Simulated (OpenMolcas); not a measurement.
# Pt³⁺ among point charges: CASSCF and CASPT2 levels and susceptibility, part 2 of 2

Aim: the splitting of the states of Pt³⁺ in the field of 3 point charges, its lowest levels with spin-orbit coupling and its magnetic susceptibility.

OpenMolcas 26.06; ANO-RCC-VDZP, DKH2, active space 7 electrons in 5 orbitals (5d), orbitals: per spin and parity. Surroundings: 3 point charges of -1.62 e arranged as a planar triangle (D3h), 2.15 Å from the ion. Earlier steps stand in the parts before.

## 6. CASPT2: IPEA 0.25, imaginary shift 0.1 (closed shells correlated: 4f 5s 5p)

Contents of a.inp:

```
>>> COPY JOB001 $Project.JobIph
&CASPT2
Multistate=10 1 2 3 4 5 6 7 8 9 10
NoMult
Frozen=23
IPEA=0.25
Imaginary=0.1
MaxIter=60
WThr=0.0 0.3 0.05
PrWF=0.5
NoMix
>>> COPY JOB002 $Project.JobIph
&CASPT2
Multistate=40 1 2 3 4 5 6 7 8 9 10 11 12 13 14 15 16 17 18 19 20 21 22
23 24 25 26 27 28 29 30 31 32 33 34 35 36 37 38 39 40
NoMult
Frozen=23
IPEA=0.25
Imaginary=0.1
MaxIter=60
WThr=0.0 0.3 0.05
PrWF=0.5
NoMix
```

Standard output:

```text
Orbital specifications:
      -----------------------

      Symmetry species                           1
                                                 a
      Frozen orbitals                           23
      Inactive orbitals                         11
      Active orbitals                            5
      Secondary orbitals                        20
      Deleted orbitals                           0
      Number of basis functions                 59
Type of calculation                        SS-CASPT2
      Fock operator                              state-specific
      IPEA shift                                 0.25
      Real shift                                 0.00
      Imaginary shift                            0.10
      The input orbitals will be transformed to quasi-canonical
Reference energy:      -18397.5565783468
      E2 (Non-variational):      -0.3087532218
      Shift correction:          -0.0001488794
      E2 (Variational):          -0.3089021013
      Total energy:          -18397.8654804481
      Residual norm:              0.0000000589
      Reference weight:           0.94261
      Contributions to the CASPT2 correlation energy
      Active & Virtual Only:         -0.1062168711
      One Inactive Excited:          -0.1194289701
      Two Inactive Excited:          -0.0831073806
Reference energy:      -18397.5544589027
      E2 (Non-variational):      -0.3110683955
      Shift correction:          -0.0001529910
      E2 (Variational):          -0.3112213864
      Total energy:          -18397.8656802891
      Residual norm:              0.0000000558
      Reference weight:           0.94159
      Contributions to the CASPT2 correlation energy
      Active & Virtual Only:         -0.1080090536
      One Inactive Excited:          -0.1195636380
      Two Inactive Excited:          -0.0834957039
::    CASPT2 Root  1     Total energy: -18397.86548045
::    CASPT2 Root  2     Total energy: -18397.86568029
::    CASPT2 Root  3     Total energy: -18397.86568142
::    CASPT2 Root  4     Total energy: -18397.84414014
::    CASPT2 Root  5     Total energy: -18397.84360364
::    CASPT2 Root  6     Total energy: -18397.83410070
::    CASPT2 Root  7     Total energy: -18397.83404517
::    CASPT2 Root  8     Total energy: -18397.80178463
::    CASPT2 Root  9     Total energy: -18397.80177713
::    CASPT2 Root 10     Total energy: -18397.74591610
Orbital specifications:
      -----------------------

      Symmetry species                           1
                                                 a
      Frozen orbitals                           23
      Inactive orbitals                         11
      Active orbitals                            5
      Secondary orbitals                        20
      Deleted orbitals                           0
      Number of basis functions                 59
Type of calculation                        SS-CASPT2
      Fock operator                              state-specific
      IPEA shift                                 0.25
      Real shift                                 0.00
      Imaginary shift                            0.10
      The input orbitals will be transformed to quasi-canonical
Reference energy:      -18397.4936988370
      E2 (Non-variational):      -0.3132219899
      Shift correction:          -0.0001458463
      E2 (Variational):          -0.3133678363
      Total energy:          -18397.8070666733
      Residual norm:              0.0000007788
      Reference weight:           0.94163
      Contributions to the CASPT2 correlation energy
      Active & Virtual Only:         -0.1077232030
      One Inactive Excited:          -0.1219993420
      Two Inactive Excited:          -0.0834994449
Reference energy:      -18397.4936988370
      E2 (Non-variational):      -0.3132232649
      Shift correction:          -0.0001458647
      E2 (Variational):          -0.3133691295
      Total energy:          -18397.8070679665
      Residual norm:              0.0000007788
      Reference weight:           0.94162
      Contributions to the CASPT2 correlation energy
      Active & Virtual Only:         -0.1077246097
      One Inactive Excited:          -0.1219988705
      Two Inactive Excited:          -0.0834997846
::    CASPT2 Root  1     Total energy: -18397.80706667
::    CASPT2 Root  2     Total energy: -18397.80706797
::    CASPT2 Root  3     Total energy: -18397.80293632
::    CASPT2 Root  4     Total energy: -18397.80293625
::    CASPT2 Root  5     Total energy: -18397.80175128
::    CASPT2 Root  6     Total energy: -18397.80159241
::    CASPT2 Root  7     Total energy: -18397.79880693
::    CASPT2 Root  8     Total energy: -18397.79876343
::    CASPT2 Root  9     Total energy: -18397.79931360
::    CASPT2 Root 10     Total energy: -18397.79610430
::    CASPT2 Root 11     Total energy: -18397.79610401
::    CASPT2 Root 12     Total energy: -18397.79319426
::    CASPT2 Root 13     Total energy: -18397.78642917
::    CASPT2 Root 14     Total energy: -18397.78642931
::    CASPT2 Root 15     Total energy: -18397.77175931
::    CASPT2 Root 16     Total energy: -18397.77175585
::    CASPT2 Root 17     Total energy: -18397.76958676
::    CASPT2 Root 18     Total energy: -18397.77016844
::    CASPT2 Root 19     Total energy: -18397.77004470
::    CASPT2 Root 20     Total energy: -18397.75982810
::    CASPT2 Root 21     Total energy: -18397.75969235
::    CASPT2 Root 22     Total energy: -18397.75504485
::    CASPT2 Root 23     Total energy: -18397.75281778
::    CASPT2 Root 24     Total energy: -18397.75281535
::    CASPT2 Root 25     Total energy: -18397.75528771
::    CASPT2 Root 26     Total energy: -18397.75529108
::    CASPT2 Root 27     Total energy: -18397.74713305
::    CASPT2 Root 28     Total energy: -18397.74706363
::    CASPT2 Root 29     Total energy: -18397.72182019
::    CASPT2 Root 30     Total energy: -18397.72153460
```

This run took 13 s in all on 1 thread, shared host.

SS-CASPT2: lowest energy less the reference's lowest, -0.3091 hartree; reference weights 0.935 to 0.943.

Spin-free states, with their symmetry labels:

```tsv
state	degeneracy	E (cm-1)	free-ion L (%)
4E	2	0	F (86)
4A2	1	44	F (93)
4E	2	4787	F (100)
4A1	1	6931	F (100)
4A2	1	6943	F (100)
2E	2	12864	G (75)
2E	2	13771	H (100)
4E	2	14024	P (86)
2A2	1	14031	G (75)
2A1	1	14066	G (74)
2A2	1	14566	P (85)
2E	2	14682	G (65)
2E	2	15270	G (39)
2A1	1	15909	G (58)
2E	2	17394	G (45)
2E	2	20614	H (75)
2E	2	20976	D (37)
2A1	1	21090	D (61)
2A1	1	23232	H (71)
2A2	1	23262	H (71)
2E	2	24228	P (51)
2A2	1	24282	H (77)
2E	2	24771	H (67)
2E	2	26026	H (58)
```

With spin-orbit coupling:

| E (cm-1) | Degeneracy | Label | 2S+1 | g |
| --- | --- | --- | --- | --- |
| 0 | 2 | E1/2 | 4 | 1.35 6.31 6.31 |
| 380 | 2 | E3/2 | 4 | 0.00 0.00 4.11 |
| 1740 | 2 | E1/2 | 4 | 0.01 0.01 6.93 |
| 3890 | 2 | E1/2 | 4 | 0.01 0.01 9.07 |
| 4740 | 2 | E3/2 | 4 | 0.00 0.00 11.38 |
| 8210 | 2 | E3/2 | 4 | 0.00 0.00 4.76 |
| 8640 | 2 | E1/2 | 4 | 2.56 3.08 3.08 |
| 11480 | 2 | E1/2 | 4 | 0.83 0.83 0.93 |
| 12020 | 2 | E1/2 | 4 | 0.00 0.00 6.32 |
| 12610 | 2 | E3/2 | 4 | 0.00 0.00 3.03 |
| 14950 | 2 | E1/2 | 4 | 0.01 0.01 8.36 |
| 15260 | 2 | E1/2 | 4 | 0.11 1.25 1.25 |
| 16930 | 2 | E1/2 | 4 | 0.01 0.01 5.91 |
| 17290 | 2 | E1/2 | 4 | 1.00 1.42 1.42 |
| 19040 | 2 | E3/2 | 4 | 0.00 0.00 1.70 |
| 19340 | 2 | E3/2 | 2 | 0.00 0.00 9.55 |
| 20380 | 2 | E1/2 | 4 | 0.03 0.03 6.43 |
| 20440 | 2 | E1/2 | 2 | 0.23 0.23 7.10 |
| 20790 | 2 | E3/2 | 2 | 0.00 0.00 2.71 |
| 20900 | 2 | E1/2 | 2 | 0.25 0.25 4.80 |
| 21600 | 2 | E1/2 | 2 | 0.00 0.00 11.96 |
| 21980 | 2 | E1/2 | 4 | 1.70 2.03 2.03 |
| 22270 | 2 | E1/2 | 2 | 0.88 4.55 4.55 |
| 22290 | 2 | E3/2 | 4 | 0.00 0.00 3.28 |

Powder χT (cm³ K/mol): 2.57 at 2 K, 2.59 at 5 K, 2.64 at 10 K, 2.72 at 20 K, 2.98 at 50 K, 3.40 at 100 K, 3.74 at 150 K, 3.97 at 200 K, 4.12 at 250 K, 4.22 at 300 K.

## 7. The methods side by side

A. CASSCF
B. SS-CASPT2, IPEA 0.25, imaginary shift 0.1 (closed shells correlated: 4f 5s 5p)

```tsv
method	ground state	first state of that spin (cm-1)	first gap with spin-orbit (cm-1)	χT at 300 K
A	4A2	4E 465.2	494.7	4.14
B	4E	4A2 43.98	376.2	4.22
```

## 8. What came out

What follows sums up all 2 parts.

| quantity | value |
| --- | --- |
| method | SS-CASPT2, IPEA 0.25, imaginary shift 0.1 (closed shells correlated: 4f 5s 5p) |
| spin-free ground state | 4E, 2-fold in its orbital part |
| first state of the same spin within the active space | 4A2 at 44 cm⁻¹ |
| lowest level | 2-fold E1/2, g = 1.35, 6.31, 6.31 |
| next level | 376.2 cm⁻¹ |
| χT at 300 K | 4.22 cm³ K/mol |
| effective moment at 300 K | 5.81 μB |

Cost by method:

```tsv
method	time of its own steps	time with the reference
A. CASSCF	14 s	14 s
B. SS-CASPT2, IPEA 0.25, imaginary shift 0.1, +4f 5s 5p	13 s	27 s
```

Times are of one thread on a shared host.

What this shows: The spin-free ground state (4E) comes to 86 % from free-ion F terms and keeps the highest spin of the shell. χT at 300 K is 4.22, against 1.88 cm³ K/mol for the spin alone, so orbital moment adds to it. An active space of the d shell alone favours high spin; real ions in strong fields can be low spin. CASPT2 does not keep the components of a term degenerate, and the means are used. The field of point charges can differ much from that of real complexes. With metal d orbitals alone active, the gaps between spin states are rough; where two lie within a few thousand cm-1, their order is open. This is an electrostatic model: the charges have no orbitals.
